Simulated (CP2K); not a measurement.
# GFN0-xTB run of C2H9BSSi (SMILES BC([SiH3])SC)

Aim: the energy difference between two shapes of C2H9BSSi at GFN0-xTB, from 2 runs. 

The results are computed with CP2K 2026.2.

4 further runs of the same task are left out: 1 that didn't finish, 3 set aside as unsound or not needed.

### 1 The molecule

C2H9BSSi has 14 atoms, charge 0, and is taken as a singlet. As SMILES, `BC([SiH3])SC`. The shape comes from a force field and isn't a relaxed structure. This is one conformer, not always the lowest.

Bond lengths: B1–C2 1.522 Å, C2–Si3 1.852 Å, C2–S4 1.807 Å, S4–C5 1.794 Å, B1–H6 1.243 Å, B1–H7 1.188 Å, C2–H8 1.099 Å, Si3–H9 1.529 Å, Si3–H10 1.437 Å, Si3–H11 1.486 Å, C5–H12 1.135 Å, C5–H13 1.121 Å, C5–H14 1.073 Å. Some angles: B1–C2–Si3 108.4°, B1–C2–S4 111.3°, Si3–C2–S4 107.6°, C2–S4–C5 98.2°, B1–C2–H8 109.0°, Si3–C2–H8 107.9°, S4–C2–H8 112.5°, C2–B1–H6 122.1°, C2–B1–H7 123.1°, C2–Si3–H9 109.7°.

### 2 A single-point energy at GFN0-xTB

The input, run.inp:

```
&GLOBAL
 PROJECT_NAME run
 RUN_TYPE ENERGY
 PRINT_LEVEL MEDIUM
&END GLOBAL

&FORCE_EVAL
 METHOD QUICKSTEP
 &DFT
  &QS
   METHOD XTB
   EPS_DEFAULT 1.0E-10
   &XTB
    GFN_TYPE 0
    CHECK_ATOMIC_CHARGES F
   &END XTB
  &END QS
  &POISSON
   PERIODIC NONE
   POISSON_SOLVER ANALYTIC
  &END POISSON
  &SCF
   SCF_GUESS ATOMIC
   EPS_SCF 1.0E-07
   MAX_SCF 150
   ADDED_MOS 2
   &DIAGONALIZATION
    ALGORITHM STANDARD
   &END DIAGONALIZATION
   &MIXING
    METHOD DIRECT_P_MIXING
    ALPHA 0.4
   &END MIXING
  &END SCF
  &PRINT
   &MOMENTS
    PERIODIC F
    REFERENCE COM
    MAX_MOMENT 1
   &END MOMENTS
   &MO ON
    ENERGIES T
    OCCUPATION_NUMBERS T
    NDIGITS 6
    &EACH
     QS_SCF 0
    &END EACH
    ADD_LAST NUMERIC
   &END MO
   &HIRSHFELD OFF
   &END HIRSHFELD
  &END PRINT
 &END DFT
 &SUBSYS
  &CELL
   ABC 12.5 13.2 10.8
   PERIODIC NONE
  &END CELL
  &COORD
   B     -1.586000     1.262600     0.482100
   C     -0.434000     0.284900     0.299200
   Si     1.112300     1.255600    -0.010600
   S     -0.701500    -0.786500    -1.130500
   C      0.206600    -2.220600    -0.548900
   H     -1.924400     2.058100    -0.410500
   H     -2.227200     1.331300     1.479800
   H     -0.295300    -0.282300     1.230500
   H      1.383400     2.184600     1.173700
   H      1.020800     2.034600    -1.214100
   H      2.277500     0.337200    -0.092500
   H      1.281900    -1.908900    -0.364700
   H     -0.266200    -2.568100     0.406100
   H      0.138900    -3.011500    -1.270700
  &END COORD
  &TOPOLOGY
   &CENTER_COORDINATES
   &END CENTER_COORDINATES
  &END TOPOLOGY
 &END SUBSYS
&END FORCE_EVAL
```

Run with:

```sh
OMP_NUM_THREADS=1 cp2k.psmp -i run.inp > run.out 2>&1
```

What it wrote (excerpt; [...] marks lines left out):

```text
CP2K| version string:                                       CP2K version 2026.2
[...]
 GLOBAL| Method name                                                        CP2K
[...]
 GLOBAL| Run type                                                         ENERGY
[...]
                             - Atoms:                                         14
[...]
                             - Spherical basis functions:                     48
[...]
 Number of electrons:                                                         30
[...]
 TB_DIPOLE| Moment [Debye]          0.57480340      -1.00048454       0.43918783
 TB_DIPOLE| Derivative [a.u.]       0.00000000       0.00000000       0.00000000
[...]
 ENERGY| Total FORCE_EVAL ( QS ) energy [hartree]            -15.635520960879827
[...]
```

It took 0.3 s on 1 thread of Arm Neoverse V1, shared host.

### 3 The distorted shape at the same level

The input, qs.inp:

```
&GLOBAL
   PROJECT_NAME qs
   RUN_TYPE ENERGY
   PRINT_LEVEL MEDIUM
&END

&FORCE_EVAL
   METHOD QUICKSTEP
   &DFT
      # Quickstep
      &QS
         METHOD XTB
         EPS_DEFAULT 1.0E-10
         &XTB
            GFN_TYPE 0
            CHECK_ATOMIC_CHARGES F
         &END
      &END
      # cluster boundary conditions
      &POISSON
         PERIODIC NONE
         POISSON_SOLVER ANALYTIC
      &END
      # SCF settings
      &SCF
         SCF_GUESS ATOMIC
         EPS_SCF 1.0E-07
         MAX_SCF 150
         ADDED_MOS 2
         &DIAGONALIZATION
            ALGORITHM STANDARD
         &END
         &MIXING
            METHOD DIRECT_P_MIXING
            ALPHA 0.4
         &END
      &END
      &PRINT
         &MOMENTS
            PERIODIC F
            REFERENCE COM
            MAX_MOMENT 1
         &END
         &MO ON
            ENERGIES T
            OCCUPATION_NUMBERS T
            NDIGITS 6
            &EACH
               QS_SCF 0
            &END
            ADD_LAST NUMERIC
         &END
         &HIRSHFELD OFF
         &END
      &END
   &END
   &SUBSYS
      &CELL
         ABC 12.4 13.1 10.8
         PERIODIC NONE
      &END
      &COORD
         B     -1.595324     1.230699     0.484252
         C     -0.466924     0.351737     0.311497
         Si     1.086328     1.314673     0.034762
         S     -0.743417    -0.798936    -1.165376
         C      0.187665    -2.238634    -0.497063
         H     -1.845872     2.073081    -0.443125
         H     -2.155188     1.357925     1.553103
         H     -0.284797    -0.286574     1.193326
         H      1.345436     2.174913     1.099459
         H      1.200520     2.072773    -1.227660
         H      2.236064     0.338013    -0.073208
         H      1.280846    -1.862954    -0.396994
         H     -0.241825    -2.604724     0.367688
         H      0.038438    -2.940551    -1.222208
      &END
      &TOPOLOGY
         &CENTER_COORDINATES
         &END
      &END
   &END
&END
```

Run with:

```sh
OMP_NUM_THREADS=1 cp2k.psmp -i qs.inp -o qs.out
```

What it wrote (excerpt; [...] marks lines left out):

```text
CP2K| version string:                                       CP2K version 2026.2
[...]
 GLOBAL| Method name                                                        CP2K
[...]
 GLOBAL| Run type                                                         ENERGY
[...]
                             - Atoms:                                         14
[...]
                             - Spherical basis functions:                     48
[...]
 Number of electrons:                                                         30
[...]
 TB_DIPOLE| Moment [Debye]          0.48334462      -1.25754155       1.09689483
 TB_DIPOLE| Derivative [a.u.]       0.00000000       0.00000000       0.00000000
[...]
 ENERGY| Total FORCE_EVAL ( QS ) energy [hartree]            -15.617808571354427
[...]
```

Wall time 0.3 s (1 thread of Arm Neoverse V1, shared host).

### 4 Results

At GFN0-xTB:

| quantity | value |
| --- | --- |
| first shape: total energy | -15.63552 Eh |
| first shape: dipole moment (from atomic charges alone) | 1.23 D |
| first shape: HOMO energy | -10.40 eV |
| first shape: LUMO energy | -7.08 eV |
| first shape: HOMO–LUMO gap | 3.31 eV |
| first shape: dispersion energy | -12.77 kJ/mol |
| distorted shape: total energy | -15.61781 Eh |
| distorted shape: dipole moment (from atomic charges alone) | 1.74 D |
| distorted shape: HOMO energy | -10.56 eV |
| distorted shape: LUMO energy | -7.19 eV |
| distorted shape: HOMO–LUMO gap | 3.37 eV |
| distorted shape: dispersion energy | -12.75 kJ/mol |
| energy change with the atoms displaced | 0.482 eV |

**Reading.** With the atoms displaced the energy rises by 0.48 eV (11.1 kcal/mol). The first shape isn't relaxed at this level, so the change isn't measured from a minimum. The dipole (first shape) comes from point charges on the atoms alone, without atomic dipoles, so it is partial. The dipole (distorted shape) comes from point charges on the atoms alone, without atomic dipoles, so it is partial.
